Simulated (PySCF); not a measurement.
# C3H9Ga: NMR shieldings, spin-spin couplings, relativistic core levels, part 2 of 2

PySCF 2.14.0. Atoms count from 0. The steps go on from the part before.

## (7) NMR shieldings: PBE0/pcJ-1 Ga:dyall-v2z, non-relativistic

What the job is given:

```
{"job": {"kind": "hnmr", "xc": "PBE0", "basis": {"default": "pcJ-1", "Ga": "dyall-v2z"}, "rel": "nr"}, "charge": 0, "multiplicity": 1}
C     -1.350168     0.280046    -1.014408
C     -0.849230    -0.335003     0.283432
C      0.605197    -0.790916     0.202174
Ga     1.923846     0.650327    -0.102505
H     -0.760288     1.173574    -1.286021
H     -2.402186     0.595928    -0.942834
H     -1.272410    -0.433742    -1.850879
H     -0.963364     0.400098     1.099181
H     -1.500198    -1.185792     0.554009
H      0.734231    -1.567318    -0.572756
H      0.916426    -1.275498     1.147927
H      3.352459     0.336078    -0.690746
H      1.572148     2.135314     0.301705
```

Method: PBE0/pcJ-1 Ga:dyall-v2z GIAO NMR shielding, non-relativistic, Gaussian nuclei, gas phase.

What it wrote:

```text
non-relativistic SCF
coarse grid: 45208 points
cycle   1  E = -2044.0930146736  dE = -1.076e+01  |g| = 1.758e+00  |ddm| = 2.614e+00
cycle   2  E = -2044.0014386958  dE =  9.158e-02  |g| = 1.656e+00  |ddm| = 9.047e-01
cycle   3  E = -2044.1679478479  dE = -1.665e-01  |g| = 5.379e-01  |ddm| = 6.588e-01
cycle   4  E = -2044.1849199244  dE = -1.697e-02  |g| = 5.527e-02  |ddm| = 1.272e-01
cycle   5  E = -2044.1854376489  dE = -5.177e-04  |g| = 1.540e-02  |ddm| = 4.421e-02
cycle   6  E = -2044.1854938466  dE = -5.620e-05  |g| = 2.689e-03  |ddm| = 1.319e-02
cycle   7  E = -2044.1854955180  dE = -1.671e-06  |g| = 7.470e-04  |ddm| = 2.571e-03
final grid: 95264 points
cycle   8  E = -2044.1854768040  dE =  2.529e-08  |g| = 9.674e-04  |ddm| = 1.739e-03
cycle   9  E = -2044.1854766691  dE =  1.349e-07  |g| = 1.305e-03  |ddm| = 1.440e-03
cycle  10  E = -2044.1854769851  dE = -3.159e-07  |g| = 6.670e-05  |ddm| = 8.306e-04
cycle  11  E = -2044.1854769857  dE = -6.412e-10  |g| = 1.017e-05  |ddm| = 3.680e-05
converged SCF energy = -2044.1854769857
check of the scalar solution
cycle   1  E = -2044.1854769857  dE = -2.044e+03  |FDS-SDF| = 1.017e-05
cycle   2  E = -2044.1854769857  dE =  1.364e-12  |FDS-SDF| = 1.346e-05
converged, E = -2044.1854769857

Field gradients (au) and densities at the nuclei (bohr^-3)
atom        Vxx        Vyy        Vzz        centre      nuclear mean
  0 C     -0.0056    -0.0241     0.0297        125.154        125.152
  1 C      0.0067     0.0461    -0.0529        125.123        125.121
  2 C      0.0327     0.0575    -0.0902        125.153        125.150
  3 Ga    -1.9580    -2.1986     4.1567      20177.647      20166.530
  4 H     -0.1348    -0.1452     0.2799          0.473          0.473
  5 H     -0.1392    -0.1463     0.2855          0.474          0.474
  6 H     -0.1377    -0.1445     0.2822          0.474          0.474
  7 H     -0.1342    -0.1419     0.2761          0.479          0.479
  8 H     -0.1344    -0.1415     0.2759          0.478          0.478
  9 H     -0.1335    -0.1504     0.2839          0.468          0.468
 10 H     -0.1348    -0.1471     0.2819          0.465          0.465
 11 H     -0.0520    -0.0618     0.1138          0.402          0.402
 12 H     -0.0516    -0.0616     0.1132          0.402          0.402

Core orbital energies (eV)
atom   shell        mean    spread
  3 Ga 1s       -10144.966   0.000
  3 Ga 2s        -1251.400   0.000
  3 Ga 3s         -150.754   0.000
  3 Ga 2p        -1107.444   0.136
  3 Ga 3p         -103.587   0.353
  3 Ga 3d          -22.764   0.305

Shielding tensors (ppm)
atom      isotropic    diamagn.    paramagn.     s11        s22        s33       span
  0 C       163.43      247.85      -84.42     146.41     157.77     186.09      39.68
  1 C       160.84      243.15      -82.31     154.53     157.84     170.15      15.61
  2 C       156.70      245.27      -88.57     129.09     161.71     179.30      50.22
  3 Ga     1106.85     2640.05    -1533.20     799.48    1105.77    1415.29     615.81
  4 H        30.65       29.95        0.69      26.41      30.42      35.11       8.70
  5 H        30.06       28.94        1.12      25.67      26.98      37.54      11.87
  6 H        30.48       29.50        0.98      26.83      28.49      36.13       9.30
  7 H        29.54       30.10       -0.56      25.50      28.12      35.01       9.51
  8 H        29.49       29.64       -0.15      24.09      28.16      36.23      12.14
  9 H        30.02       29.53        0.49      25.75      29.27      35.04       9.29
 10 H        30.62       29.09        1.53      25.59      28.95      37.33      11.74
 11 H        24.81       27.58       -2.78      19.18      21.22      34.01      14.83
 12 H        24.80       27.85       -3.05      19.66      21.81      32.93      13.27
```

Wall time 26 s (1 thread of Intel Xeon 6975P-C, shared host); peak memory 1.3 GiB.

## (8) Spin-spin couplings: PBE0/pcJ-1 Ga:dyall-v2z, non-relativistic

The job, as its differences from that of step 7:

```diff
@@ -1,2 +1,2 @@
-{"job": {"kind": "hnmr", "xc": "PBE0", "basis": {"default": "pcJ-1", "Ga": "dyall-v2z"}, "rel": "nr"}, "charge": 0, "multiplicity": 1}
+{"job": {"kind": "hj", "xc": "PBE0", "basis": {"default": "pcJ-1", "Ga": "dyall-v2z"}, "rel": "nr", "atoms": [3]}, "charge": 0, "multiplicity": 1}
 C     -1.350168     0.280046    -1.014408
```

Method: PBE0/pcJ-1 Ga:dyall-v2z indirect spin-spin coupling, non-relativistic, Gaussian nuclei, gas phase.

What it wrote:

```text
non-relativistic SCF
coarse grid: 45208 points
cycle   1  E = -2044.0930146736  dE = -1.076e+01  |g| = 1.758e+00  |ddm| = 2.614e+00
cycle   2  E = -2044.0014386958  dE =  9.158e-02  |g| = 1.656e+00  |ddm| = 9.047e-01
cycle   3  E = -2044.1679478479  dE = -1.665e-01  |g| = 5.379e-01  |ddm| = 6.588e-01
cycle   4  E = -2044.1849199244  dE = -1.697e-02  |g| = 5.527e-02  |ddm| = 1.272e-01
cycle   5  E = -2044.1854376489  dE = -5.177e-04  |g| = 1.540e-02  |ddm| = 4.421e-02
cycle   6  E = -2044.1854938466  dE = -5.620e-05  |g| = 2.689e-03  |ddm| = 1.319e-02
cycle   7  E = -2044.1854955180  dE = -1.671e-06  |g| = 7.470e-04  |ddm| = 2.571e-03
final grid: 95264 points
cycle   8  E = -2044.1854768040  dE =  2.529e-08  |g| = 9.674e-04  |ddm| = 1.739e-03
cycle   9  E = -2044.1854766691  dE =  1.349e-07  |g| = 1.305e-03  |ddm| = 1.440e-03
cycle  10  E = -2044.1854769851  dE = -3.159e-07  |g| = 6.670e-05  |ddm| = 8.306e-04
cycle  11  E = -2044.1854769857  dE = -6.412e-10  |g| = 1.017e-05  |ddm| = 3.680e-05
converged SCF energy = -2044.1854769857
two-component SCF
cycle   1  E = -2044.1854769857  dE = -2.044e+03  |FDS-SDF| = 1.017e-05
cycle   2  E = -2044.1854769857  dE =  3.183e-12  |FDS-SDF| = 1.346e-05
converged, E = -2044.1854769857

Indirect spin-spin couplings
  i        j     bonds      J/Hz   K/1e19 T2/J   anisotropy/Hz
  3  69Ga   0  13C    3        8.71       11.98         1.0
  3  69Ga   1  13C    2      -10.20      -14.03         1.9
  3  69Ga   2  13C    1      176.08      242.16       190.1
  3  69Ga   4   1H    4       -1.17       -0.41        -3.9
  3  69Ga   5   1H    4       -1.36       -0.47         1.4
  3  69Ga   6   1H    4       -0.68       -0.23         2.4
  3  69Ga   7   1H    3       14.23        4.92         3.1
  3  69Ga   8   1H    3       62.95       21.77         7.1
  3  69Ga   9   1H    2      -19.36       -6.70        25.7
  3  69Ga  10   1H    2      -18.75       -6.49        39.6
  3  69Ga  11   1H    1      632.76      218.87        53.8
  3  69Ga  12   1H    1      619.77      214.37        53.2
```

It took 38 s on 1 thread of Intel Xeon 6975P-C, shared host; peak memory 1.1 GiB.

## (9) Shieldings side by side

| run | Ga3 | C2 | H11 | H12 | C0 | C1 | H8 | time |
| --- | --- | --- | --- | --- | --- | --- | --- | --- |
| step 3, PBE0/pcJ-1 Ga:dyall-v2z, spin–orbit | 1278.0 | 154.5 | 22.9 | 23.0 | 164.9 | 161.8 | 29.3 | 76 s |
| step 6, PBE0/pcJ-1 Ga:dyall-v2z, spin-free | 1093.8 | 155.0 | 24.6 | 24.6 | 163.5 | 160.6 | 29.5 | 29 s |
| step 7, PBE0/pcJ-1 Ga:dyall-v2z, non-relativistic | 1106.8 | 156.7 | 24.8 | 24.8 | 163.4 | 160.8 | 29.5 | 26 s |

## (10) Summary of results

What follows sums up all 2 parts.

| quantity | value |
| --- | --- |
| point group | C1 |
| rotational constants (main isotopes) | 10.32, 2.20, 1.98 GHz |
| energy from spin-orbit coupling (step 3, PBE0/pcJ-1 Ga:dyall-v2z, spin–orbit) | -0.0348 Eh |
| shieldings (step 3, PBE0/pcJ-1 Ga:dyall-v2z, spin–orbit) | C0 164.9, C1 161.8, C2 154.5, Ga3 1278.0 ppm |
| surface potential, least and greatest | -0.47 V and 2.40 V |
| energy from spin-orbit coupling (step 4, PBE0/pcJ-1 Ga:dyall-v2z, spin–orbit) | -0.0348 Eh |
| largest reduced coupling (step 4, PBE0/pcJ-1 Ga:dyall-v2z, spin–orbit) | Ga3–C2: J = 187.0 Hz, K = 257·10¹⁹ T²/J |
| Ga3 2p3/2 binding energy (step 5, PBE0/pcJ-1 Ga:dyall-v2z, spin–orbit) | 1120.5 eV, 2p1/2 1148.0 eV |
| energy from spin-orbit coupling (step 5, PBE0/pcJ-1 Ga:dyall-v2z, spin–orbit) | -0.0348 Eh |
| shieldings (step 6, PBE0/pcJ-1 Ga:dyall-v2z, spin-free) | C0 163.5, C1 160.6, C2 155.0, Ga3 1093.8 ppm |
| shieldings (step 7, PBE0/pcJ-1 Ga:dyall-v2z, non-relativistic) | C0 163.4, C1 160.8, C2 156.7, Ga3 1106.8 ppm |
| largest reduced coupling (step 8, PBE0/pcJ-1 Ga:dyall-v2z, non-relativistic) | Ga3–C2: J = 176.1 Hz, K = 242·10¹⁹ T²/J |

In words: The optimisation took 7 steps and gained 0.167 eV; among the close pairs (by a distance rule), C2–Ga3 changed most, from 2.077 to 1.977 Å. In step 3, Ga3 has the widest tensor, 594 ppm. By nearest atom (PBE0/dyall-v2z+pcJ-1), the HOMO sits on C2 33 %; Ga3 16 % and the LUMO on Ga3 48 %; H11, H12 about 16 % each. Ga3 moves most between the runs, by 184 ppm; the labels say what changes from run to run.
